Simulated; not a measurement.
# BiSe: the cost of one run

Program: an electronic-structure code. Level of theory: DFT PBEsol, scalar-relativistic, plane waves, PAW. These are calculated values, not measurements.

## (1) The starting structure

It takes space group Pm-3m (No. 221, cubic). Conventional cell: a = 3.652 Å, b = 3.652 Å, c = 3.652 Å, α = 90.00°, β = 90.00°, γ = 90.00°. Bi (site symmetry m-3m) is surrounded by 8 Se at 3.16 Å. Se (site symmetry m-3m) has 8 Bi at 3.16 Å as nearest neighbours.

Structure file:

```xyz
2
Lattice="3.6517 0.0000 0.0000 0.0000 3.6517 0.0000 0.0000 0.0000 3.6517" Properties=species:S:1:pos:R:3 pbc="T T T"
Bi    0.0000    0.0000    0.0000
Se    1.8258    1.8258    1.8258
```

An earlier run at PBEsol left this cell at 24.347 Å³/atom and -0.01 GPa (12×12×12 mesh).

## (2) Volume × 0.96

File input.yaml:

```yaml
crystal:
  lattice:
    - [3.6023168649, 0.0, 0.0]
    - [0.0, 3.6023168649, 0.0]
    - [0.0, 0.0, 3.6023168649]
  atoms:
    - { symbol: Bi, position: [0.0, 0.0, 0.0] }
    - { symbol: Se, position: [0.5, 0.5, 0.5] }
basis:
  ecutwfc: 420
  ecutrho_ratio: 4
kpoints:
  mp_grid: { grid: [12, 12, 12] }
hamiltonian:
  xc: pbesol
scf:
  occupations: { method: gaussian, width: 0.05 }
output:
  forces: true
  stress: true
  eigenvalues: true
```

On the command line:

```console
$ dft run input.yaml --threads 1 --pin off --max-ram 2560MiB --backend cpu --events-out ev --progress --plain --runs-dir out
```

**Question.** How long does this run take on 1 thread of Intel Xeon Platinum 8259CL at 2.50GHz (Skylake/Cascade Lake), shared host, and how much memory does it need?

About 4.7 s, with a peak of 0.42 GiB.
